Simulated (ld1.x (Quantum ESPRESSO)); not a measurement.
**Pseudopotential generation for promethium: TM, PBE**

Task: generate the file, and judge it by its errors in other configurations, its logarithmic derivatives, its ghosts and its cutoff.

Method: ld1.x (Quantum ESPRESSO) 7.5, PBE, scalar-relativistic.

## Step 1: Settings

Typed settings, in words:

- element: promethium (Pm, Z = 61)
- type: norm-conserving Troullier–Martins (Kleinman–Bylander form)
- frozen core: [Kr] 4d10
- valence charge: 15
- reference configuration: 4f5 5s2 5p6 5d0 6s2 6p0
- partial waves: 5p (bound): rc 2.55 bohr; 5d (bound, empty): rc 2.55 bohr; 4f (bound): rc 1.40 bohr; 5s (bound): rc 1.80 bohr
- occupied shells without a wave: 6s
- local potential: the s channel
- core correction: not asked for

An earlier all-electron run gives the scale for the radii.

All-electron outer shells of the reference configuration (PBE, scalar-relativistic, ld1.x):

```
shell  level (eV)  outermost node (bohr)  outermost maximum (bohr)
   4p     -236.70                   0.31                      0.58
   4d     -122.76                   0.29                      0.60
   5s      -41.87                   0.70                      1.29
   5p      -22.67                   0.75                      1.46
   6s       -3.54                   1.74                      3.72
   4f       -2.15                      –                      0.64
   5d       -1.80                   0.86                      2.20
   6p       -1.22                   2.10                      5.02
```

## Step 2: Generation

The input, Pm.in:

```
 &input
   title='Pm', zed=61., rel=1, dft='PBE', iswitch=3,
   config='[Xe] 4f5 5d0 6s2 6p0',
   nld=4, rlderiv=2.75, eminld=-5.0, emaxld=5.0, deld=0.02
 /
 &inputp
   pseudotype=2, tm=.true., lloc=0,
   nlcc=.false.,
   file_pseudopw='Pm.UPF', file_wfcaegen='ae.wfc', file_wfcncgen='nc.wfc', file_beta='beta', file_chi='chi'
 /
4
5P  2  1   6.00   0.00  2.55  2.55  0.0
5D  3  2   0.00   0.00  2.55  2.55  0.0
4F  4  3   5.00   0.00  1.40  1.40  0.0
5S  1  0   2.00   0.00  1.80  1.80  0.0
 &test
   configts(1)='4f5 5s2 5p6 5d0 6s2 6p0'
 /
```

The run is started by

```console
$ ld1.x < Pm.in > Pm.out
```

The output, Pm.out (without the banner and most projector matrices):

```text
     Program LD1 v.7.5
     --------------------------- All-electron run ----------------------------

     Pm
     scalar relativistic calculation

     atomic number is 61.00
     dft =PBE   lsd =0 sic =0 latt =0  beta=0.20 tr2=1.0E-14
     Exchange-correlation= PBE
                           (   1   4   3   4   0   0   0)
     mesh =1259 r(mesh) = 100.89962 a.u. xmin = -7.00 dx = 0.01250
     1 Ry =  13.60569312 eV, c = 137.03599908

     n l     nl                  e(Ry)          e(Ha)          e(eV)
     1 0     1S 1( 2.00)     -3309.2406     -1654.6203    -45024.5119
     2 0     2S 1( 2.00)      -538.0379      -269.0189     -7320.3782
     2 1     2P 1( 6.00)      -480.4554      -240.2277     -6536.9290
     3 0     3S 1( 2.00)      -117.3281       -58.6640     -1596.3299
     3 1     3P 1( 6.00)       -99.2502       -49.6251     -1350.3677
     4 0     4S 1( 2.00)       -23.3280       -11.6640      -317.3940
     4 1     4P 1( 6.00)       -17.3969        -8.6985      -236.6970
     3 2     3D 1(10.00)       -74.4846       -37.2423     -1013.4152
     5 0     5S 1( 2.00)        -3.0775        -1.5388       -41.8717
     5 1     5P 1( 6.00)        -1.6663        -0.8331       -22.6710
     4 2     4D 1(10.00)        -9.0225        -4.5113      -122.7576
     4 3     4F 1( 5.00)        -0.1582        -0.0791        -2.1523
     5 2     5D 1( 0.00)        -0.1325        -0.0662        -1.8027
     6 0     6S 1( 2.00)        -0.2603        -0.1302        -3.5419
     6 1     6P 1( 0.00)        -0.0897        -0.0448        -1.2198

     final scf error:  5.3E-15 reached in  32 iterations

     Etot =  -20041.139296 Ry,  -10020.569648 Ha, -272673.591103 eV

     Ekin =   21377.325812 Ry,   10688.662906 Ha,  290853.334783 eV
     Encl =  -48731.525912 Ry,  -24365.762956 Ha, -663026.186974 eV
     Eh   =    7770.315099 Ry,    3885.157549 Ha,  105720.522701 eV
     Exc  =    -457.254295 Ry,    -228.627147 Ha,   -6221.261614 eV

     normalization and overlap integrals

     s(1S/1S) =  1.000000  <r> =   0.0232  <r2> =    0.0007  r(max) =   0.0148
     s(2S/2S) =  1.000000  <r> =   0.0990  <r2> =    0.0116  r(max) =   0.0843
     s(2P/2P) =  1.000000  <r> =   0.0871  <r2> =    0.0093  r(max) =   0.0673
     s(3S/3S) =  1.000000  <r> =   0.2605  <r2> =    0.0775  r(max) =   0.2379
     s(3P/3P) =  1.000000  <r> =   0.2588  <r2> =    0.0776  r(max) =   0.2350
     s(4S/4S) =  1.000000  <r> =   0.5929  <r2> =    0.3966  r(max) =   0.5497
     s(4P/4P) =  1.000000  <r> =   0.6278  <r2> =    0.4481  r(max) =   0.5779
     s(3D/3D) =  1.000000  <r> =   0.2362  <r2> =    0.0657  r(max) =   0.1924
     s(5S/5S) =  1.000000  <r> =   1.4405  <r2> =    2.3351  r(max) =   1.2861
     s(5P/5P) =  1.000000  <r> =   1.6938  <r2> =    3.2647  r(max) =   1.4574
     s(4D/4D) =  1.000000  <r> =   0.6882  <r2> =    0.5498  r(max) =   0.6000
     s(4F/4F) =  1.000000  <r> =   1.0687  <r2> =    1.6306  r(max) =   0.6387
     s(5D/5D) =  1.000000  <r> =   3.3295  <r2> =   13.9176  r(max) =   2.2015
     s(6S/6S) =  1.000000  <r> =   4.3769  <r2> =   21.7639  r(max) =   3.7215
     s(6P/6P) =  1.000000  <r> =   6.1009  <r2> =   42.8032  r(max) =   5.0235

     ------------------------ End of All-electron run ------------------------

     --------------------- Generating NC pseudopotential ---------------------

      Generating local pot.: lloc=0, matching radius rcloc =   1.8000

      Wfc   5P  rcut= 2.558  Using Troullier-Martins method

      Wfc   5D  rcut= 2.558  Using Troullier-Martins method

      Wfc   4F  rcut= 1.404  Using Troullier-Martins method

     ------------------- End of pseudopotential generation -------------------

     [... the all-electron block is printed once more ...]


     Computing logarithmic derivative in   2.73983
     Computing logarithmic derivative in   2.73983
     Computing the partial wave expansion
       no projector for channel:   0
     R is outside the sphere for l=    1 j= 0.00
     R is outside the sphere for l=    2 j= 0.00
     R is outside the sphere for l=    3 j= 0.00

     ---------------------- Testing the pseudopotential ----------------------

     Pm
     scalar relativistic calculation

     atomic number is 61.00   valence charge is 15.00
     dft =PBE   lsd =0 sic =0 latt =0  beta=0.20 tr2=1.0E-14
     mesh =1259 r(mesh) = 100.89962 xmin = -7.00 dx = 0.01250

     n l     nl             e AE (Ry)        e PS (Ry)    De AE-PS (Ry)
     4 3     4F   1( 5.00)       -0.15819       -0.15818       -0.00001
     1 0     5S   1( 2.00)       -3.07751       -3.07752        0.00001
     2 1     5P   1( 6.00)       -1.66629       -1.66629        0.00000
     3 2     5D   1( 0.00)       -0.13249       -0.13249       -0.00000
     2 0     6S   1( 2.00)       -0.26032       -0.27071        0.01038  !
     3 1     6P   1( 0.00)       -0.08965       -0.09101        0.00136

     eps = 4.3E-15  iter = 17

     Etot =  -20041.139296 Ry,  -10020.569648 Ha, -272673.591103 eV
     Etotps =  -135.696026 Ry,     -67.848013 Ha,   -1846.238489 eV

     Ekin =     126.473979 Ry,      63.236989 Ha,    1720.766141 eV
     Encl =    -272.368731 Ry,    -136.184365 Ha,   -3705.765364 eV
     Ehrt =     123.010742 Ry,      61.505371 Ha,    1673.646401 eV
     Ecxc =     -15.977752 Ry,      -7.988876 Ha,    -217.388396 eV
     Epseu=     -96.834263 Ry,     -48.417132 Ha,   -1317.497271 eV

     ---------------------- End of pseudopotential test ----------------------
```

Wall time 2.3 s (1 thread of Neoverse-V1, shared host). This counts the later configuration tests of the new file too.

All-electron and pseudo partial waves u(r) = r·R(r), from the program's wave files:

```csv
r (bohr),4f AE,4f PS
0.128,0.1056,0.0098
0.255,0.4533,0.1247
0.382,0.7662,0.4386
0.510,0.9358,0.8361
0.638,0.9800,1.0822
0.765,0.9508,1.0994
0.893,0.8865,0.9839
1.020,0.8105,0.8487
1.148,0.7329,0.7405
1.275,0.6598,0.6602
1.402,0.5925,0.5925
1.530,0.5309,0.5309
1.658,0.4756,0.4756
1.785,0.4267,0.4267
1.912,0.3832,0.3832
2.040,0.3443,0.3443
2.168,0.3099,0.3099
2.295,0.2797,0.2797
2.422,0.2530,0.2530
2.550,0.2292,0.2292
2.678,0.2082,0.2082
2.805,0.1896,0.1896
2.932,0.1731,0.1731
3.060,0.1584,0.1584
3.188,0.1452,0.1452
3.315,0.1335,0.1335
```

## Step 3: Configuration tests

The input, Pm.test.in:

```
 &input
   title='Pm', zed=61., rel=1, dft='PBE', iswitch=2,
   config='[Xe] 4f5 5d0 6s2 6p0'
 /
 &test
   file_pseudo='Pm.UPF', nconf=8,
   configts(1)='4f5 5s2 5p6 5d0 6s2 6p0',
   configts(2)='4f5 5s2 5p6 5d0 6s1 6p0',
   configts(3)='4f5 5s2 5p6 5d0 6s0 6p0',
   configts(4)='4f4 5s2 5p6 5d0 6s0 6p0',
   configts(5)='4f5 5s2 5p6 5d0 6s0 6p2',
   configts(6)='4f5 5s2 5p6 5d0 6s0 6p1',
   configts(7)='4f5 5s2 5p6 5d1 6s0 6p0',
   configts(8)='4f4 5s2 5p6 5d1 6s2 6p0'
 /
```

The run is started by

```console
$ ld1.x < Pm.test.in > Pm.test.out
```

Pm.test.out, the pseudopotential blocks:

```text
     ---------------------- Testing the pseudopotential ----------------------

     Pm
     scalar relativistic calculation

     atomic number is 61.00   valence charge is 15.00
     dft =PBE   lsd =0 sic =0 latt =0  beta=0.20 tr2=1.0E-14
     mesh =1259 r(mesh) = 100.89962 xmin = -7.00 dx = 0.01250

     n l     nl             e AE (Ry)        e PS (Ry)    De AE-PS (Ry)
     4 3     4F   1( 5.00)       -0.15819       -0.15818       -0.00001
     1 0     5S   1( 2.00)       -3.07751       -3.07752        0.00001
     2 1     5P   1( 6.00)       -1.66629       -1.66629        0.00000
     3 2     5D   1( 0.00)       -0.13249       -0.13249       -0.00000
     2 0     6S   1( 2.00)       -0.26032       -0.27071        0.01038  !
     3 1     6P   1( 0.00)       -0.08965       -0.09101        0.00136

     eps = 4.4E-15  iter = 17

     Etot =  -20041.139296 Ry,  -10020.569648 Ha, -272673.591103 eV
     Etotps =  -135.696026 Ry,     -67.848013 Ha,   -1846.238489 eV

     Ekin =     126.473979 Ry,      63.236989 Ha,    1720.766140 eV
     Encl =    -272.368731 Ry,    -136.184365 Ha,   -3705.765364 eV
     Ehrt =     123.010742 Ry,      61.505371 Ha,    1673.646401 eV
     Ecxc =     -15.977752 Ry,      -7.988876 Ha,    -217.388396 eV
     Epseu=     -96.834263 Ry,     -48.417132 Ha,   -1317.497271 eV

     ---------------------- End of pseudopotential test ----------------------

     ---------------------- Testing the pseudopotential ----------------------

     Pm
     [...]
     n l     nl             e AE (Ry)        e PS (Ry)    De AE-PS (Ry)
     4 3     4F   1( 5.00)       -0.59916       -0.60938        0.01022  !
     1 0     5S   1( 2.00)       -3.52342       -3.53280        0.00937  !
     2 1     5P   1( 6.00)       -2.11112       -2.11998        0.00886  !
     3 2     5D   1( 0.00)       -0.53395       -0.54041        0.00645  !
     2 0     6S   1( 1.00)       -0.61079       -0.62962        0.01883  !
     3 1     6P   1( 0.00)       -0.38764       -0.39347        0.00582  !

     eps = 6.4E-15  iter = 28

     Etot =  -20040.707645 Ry,  -10020.353822 Ha, -272667.718180 eV
     Etotps =  -135.249872 Ry,     -67.624936 Ha,   -1840.168253 eV
     dEtot_ae =       0.431652 Ry
     dEtot_ps =       0.446154 Ry,   Delta E=      -0.014502 Ry

     [...]
     ---------------------- End of pseudopotential test ----------------------

     ---------------------- Testing the pseudopotential ----------------------

     Pm
     [...]
     n l     nl             e AE (Ry)        e PS (Ry)    De AE-PS (Ry)
     4 3     4F   1( 5.00)       -1.11651       -1.14222        0.02571  !
     1 0     5S   1( 2.00)       -4.04600       -4.06851        0.02251  !
     2 1     5P   1( 6.00)       -2.62929       -2.65014        0.02085  !
     3 2     5D   1( 0.00)       -0.99993       -1.01570        0.01577  !
     2 0     6S   1( 0.00)       -0.99884       -1.03049        0.03165  !
     3 1     6P   1( 0.00)       -0.71435       -0.72813        0.01377  !

     eps = 6.8E-15  iter = 15

     Etot =  -20039.903542 Ry,  -10019.951771 Ha, -272656.777802 eV
     Etotps =  -134.420821 Ry,     -67.210411 Ha,   -1828.888444 eV
     dEtot_ae =       1.235755 Ry
     dEtot_ps =       1.275205 Ry,   Delta E=      -0.039450 Ry

     [...]
     ---------------------- End of pseudopotential test ----------------------

     ---------------------- Testing the pseudopotential ----------------------

     Pm
     [...]
     n l     nl             e AE (Ry)        e PS (Ry)    De AE-PS (Ry)
     4 3     4F   1( 4.00)       -2.32653       -2.34469        0.01816  !
     1 0     5S   1( 2.00)       -5.09144       -5.11728        0.02583  !
     2 1     5P   1( 6.00)       -3.60435       -3.63115        0.02679  !
     3 2     5D   1( 0.00)       -1.78589       -1.79706        0.01117  !
     2 0     6S   1( 0.00)       -1.59068       -1.64836        0.05768  !
     3 1     6P   1( 0.00)       -1.22427       -1.24789        0.02362  !

     eps = 8.7E-15  iter = 27

     Etot =  -20038.198647 Ry,  -10019.099323 Ha, -272633.581524 eV
     Etotps =  -132.695048 Ry,     -66.347524 Ha,   -1805.408100 eV
     dEtot_ae =       2.940650 Ry
     dEtot_ps =       3.000978 Ry,   Delta E=      -0.060329 Ry

     [...]
     ---------------------- End of pseudopotential test ----------------------

     ---------------------- Testing the pseudopotential ----------------------

     Pm
     [...]
     n l     nl             e AE (Ry)        e PS (Ry)    De AE-PS (Ry)
     4 3     4F   1( 5.00)       -0.33170       -0.34580        0.01410  !
     1 0     5S   1( 2.00)       -3.25790       -3.26978        0.01188  !
     2 1     5P   1( 6.00)       -1.84411       -1.85463        0.01052  !
     3 2     5D   1( 0.00)       -0.26395       -0.27073        0.00679  !
     2 0     6S   1( 0.00)       -0.35318       -0.37040        0.01722  !
     3 1     6P   1( 2.00)       -0.16492       -0.17015        0.00524  !

     eps = 8.4E-15  iter = 22

     Etot =  -20040.780176 Ry,  -10020.390088 Ha, -272668.705022 eV
     Etotps =  -135.315784 Ry,     -67.657892 Ha,   -1841.065036 eV
     dEtot_ae =       0.359120 Ry
     dEtot_ps =       0.380242 Ry,   Delta E=      -0.021121 Ry

     [...]
     ---------------------- End of pseudopotential test ----------------------

     ---------------------- Testing the pseudopotential ----------------------

     Pm
     [...]
     n l     nl             e AE (Ry)        e PS (Ry)    De AE-PS (Ry)
     4 3     4F   1( 5.00)       -0.68505       -0.70431        0.01926  !
     1 0     5S   1( 2.00)       -3.61233       -3.62909        0.01676  !
     2 1     5P   1( 6.00)       -2.19796       -2.21329        0.01532  !
     3 2     5D   1( 0.00)       -0.60081       -0.61183        0.01102  !
     2 0     6S   1( 0.00)       -0.66019       -0.68325        0.02306  !
     3 1     6P   1( 1.00)       -0.43491       -0.44370        0.00878  !

     eps = 9.2E-15  iter = 27

     Etot =  -20040.483290 Ry,  -10020.241645 Ha, -272664.665682 eV
     Etotps =  -135.011798 Ry,     -67.505899 Ha,   -1836.929085 eV
     dEtot_ae =       0.656006 Ry
     dEtot_ps =       0.684229 Ry,   Delta E=      -0.028222 Ry

     [...]
     ---------------------- End of pseudopotential test ----------------------

     ---------------------- Testing the pseudopotential ----------------------

     Pm
     [...]
     n l     nl             e AE (Ry)        e PS (Ry)    De AE-PS (Ry)
     4 3     4F   1( 5.00)       -0.47134       -0.49508        0.02374  !
     1 0     5S   1( 2.00)       -3.38825       -3.40678        0.01853  !
     2 1     5P   1( 6.00)       -1.98429       -2.00105        0.01676  !
     3 2     5D   1( 1.00)       -0.44736       -0.45807        0.01071  !
     2 0     6S   1( 0.00)       -0.55164       -0.57287        0.02123  !
     3 1     6P   1( 0.00)       -0.34411       -0.35263        0.00853  !

     eps = 1.0E-14  iter = 23

     Etot =  -20040.616796 Ry,  -10020.308398 Ha, -272666.482122 eV
     Etotps =  -135.147538 Ry,     -67.573769 Ha,   -1838.775922 eV
     dEtot_ae =       0.522500 Ry
     dEtot_ps =       0.548489 Ry,   Delta E=      -0.025988 Ry

     [...]
     ---------------------- End of pseudopotential test ----------------------

     ---------------------- Testing the pseudopotential ----------------------

     Pm
     [...]
     n l     nl             e AE (Ry)        e PS (Ry)    De AE-PS (Ry)
     4 3     4F   1( 4.00)       -0.54971       -0.53809       -0.01163  !
     1 0     5S   1( 2.00)       -3.32304       -3.32027       -0.00277
     2 1     5P   1( 6.00)       -1.86282       -1.86193       -0.00089
     3 2     5D   1( 1.00)       -0.20848       -0.20077       -0.00772  !
     2 0     6S   1( 2.00)       -0.28895       -0.30397        0.01503  !
     3 1     6P   1( 0.00)       -0.09840       -0.09986        0.00147

     eps = 3.6E-15  iter = 18

     Etot =  -20040.960291 Ry,  -10020.480145 Ha, -272671.155609 eV
     Etotps =  -135.521221 Ry,     -67.760610 Ha,   -1843.860140 eV
     dEtot_ae =       0.179006 Ry
     dEtot_ps =       0.174805 Ry,   Delta E=       0.004200 Ry

     [...]
     ---------------------- End of pseudopotential test ----------------------
```

Energies count from the reference configuration 4f5 5s2 5p6 5d0 6s2 6p0; the error is all-electron less pseudo.

```csv
valence configuration,charge,ΔE all-electron (eV),error AE − PS (meV)
4f5 5s2 5p6 5d0 6s1 6p0,+1,5.873,-197
4f5 5s2 5p6 5d0 6s0 6p0,+2,16.813,-537
4f4 5s2 5p6 5d0 6s0 6p0,+3,40.010,-821
4f5 5s2 5p6 5d0 6s0 6p2,0,4.886,-287
4f5 5s2 5p6 5d0 6s0 6p1,+1,8.925,-384
4f5 5s2 5p6 5d1 6s0 6p0,+1,7.109,-354
4f4 5s2 5p6 5d1 6s2 6p0,0,2.436,+57
```

## Step 4: Does it scatter like the atom?

Taken from the files of the generation run. The phase is arctan(r·u′/u) with u = r·R, unwrapped, with energies in Ry. A pole is an energy at which the radial function vanishes at the test radius. The pseudo phase is shifted by a multiple of π to meet the all-electron one at the reference energy. Levels narrower than the energy grid can be missing from the poles. The last column is the largest difference on the grid between −1 and +1 Ry.

| channel | radius (bohr) | reference (Ry) | poles AE | poles PS | window around the reference with phases within 0.05 rad (Ry) | largest difference near zero (rad) |
| --- | --- | --- | --- | --- | --- | --- |
| s | 2.74 | -3.08 | -2.93, 3.88 | -2.94, 3.12 | below -0.2 | 0.319 |
| p | 2.74 | -1.67 | -1.32 | -1.32 | below 1.0 | 0.050 |
| d | 2.74 | -0.13 | 1.07 | 1.06 | below 3.3 | 0.002 |
| f | 2.74 | -0.16 | -0.08, 4.11 | -0.08, 4.36 | below 1.6 | 0.006 |

Phases (rad) along the scan:

```csv
E (Ry),s AE,s PS,f AE,f PS
-5.00,1.374,1.373,1.417,1.417
-4.48,1.351,1.350,1.410,1.410
-3.96,1.308,1.308,1.401,1.401
-3.44,1.134,1.133,1.391,1.391
-2.92,-1.583,-1.583,1.378,1.378
-2.40,-1.741,-1.742,1.362,1.362
-1.88,-1.803,-1.805,1.341,1.341
-1.36,-1.863,-1.869,1.310,1.310
-0.84,-1.949,-1.962,1.257,1.257
-0.32,-2.103,-2.141,0.978,0.979
0.20,-2.472,-2.628,-1.829,-1.829
0.72,-3.414,-3.733,-1.992,-1.988
1.24,-4.161,-4.312,-2.258,-2.243
1.76,-4.431,-4.516,-3.064,-2.989
2.28,-4.554,-4.617,-4.105,-4.045
2.80,-4.625,-4.681,-4.456,-4.424
3.32,-4.673,-4.731,-4.598,-4.574
3.84,-4.710,-4.776,-4.680,-4.656
4.36,-4.742,-4.827,-4.739,-4.713
4.88,-4.772,-4.895,-4.793,-4.759
```

## Step 5: Cutoff and ghost test in a Bessel basis

This step uses the generator's waves and projectors in a separate script. Basis: spherical Bessel functions vanishing at 20 bohr, q² up to the cutoff; potential fixed at the reference.

All-electron valence levels (Ry): 5p -1.6663, 6p -0.0896, 5d -0.1325, 4f -0.1582, 5s -3.0775, 6s -0.2603. The lowest levels of each channel (Ry) by cutoff; the last column sums, over occupied levels, occupation times the distance from the level at 400 Ry. A positive value at high cutoff is not a bound level.

```csv
cutoff (Ry),p #1,p #2,d #1,f #1,s #1,s #2,Σ f·Δε (mRy)
8,-1.6295,-0.0870,-0.1102,0.0901,-2.8074,-0.2446,2054.4
18,-1.6654,-0.0904,-0.1324,0.0901,-3.0526,-0.2672,1303.2
35,-1.6663,-0.0909,-0.1325,0.0901,-3.0673,-0.2697,1263.6
55,-1.6663,-0.0910,-0.1325,0.0901,-3.0768,-0.2707,1242.6
90,-1.6663,-0.0910,-0.1325,0.0900,-3.0775,-0.2707,1240.8
140,-1.6663,-0.0910,-0.1325,-0.1166,-3.0775,-0.2707,208.1
180,-1.6663,-0.0910,-0.1325,-0.1564,-3.0775,-0.2707,9.0
230,-1.6663,-0.0910,-0.1325,-0.1579,-3.0775,-0.2707,1.5
300,-1.6663,-0.0910,-0.1325,-0.1581,-3.0775,-0.2707,0.4
400,-1.6663,-0.0910,-0.1325,-0.1582,-3.0775,-0.2707,0.0
```

The sum stays within 10 mRy from 180 Ry and within 1 mRy from 300 Ry. The sum leaves out empty levels, which can need more. Ghost test: no level below the all-electron spectrum of its channel (p, d, f, s tested).

## Step 6: Summary of results

| quantity | value |
| --- | --- |
| cutoffs for 10 and 1 mRy, occupied levels | 180 Ry and 300 Ry |
| bound ghosts | none found |
| largest miss of a reference level | 141 meV (6s) |
| largest test error (AE − PS) | -821 meV, for 4f4 5s2 5p6 5d0 6s0 6p0 |
| largest phase difference near zero energy, channels read | 0.319 rad |

Already in the reference configuration the 6s level is off by 141 meV; it has no partial wave or projector of its own. The worst unpolarised test, 4f4 5s2 5p6 5d0 6s0 6p0, is off by 821 meV on 40.0 eV; by total energies transferability rates as poor. It counts as very hard, with 180 Ry needed at the looser tolerance. The slowest occupied level is 4f: taken alone it needs 200 Ry to come within 1 mRy, against 50 Ry for 5s. No bound ghost shows below the valence levels. Of the channels read, s scatters worst near zero energy, by up to 0.32 rad.
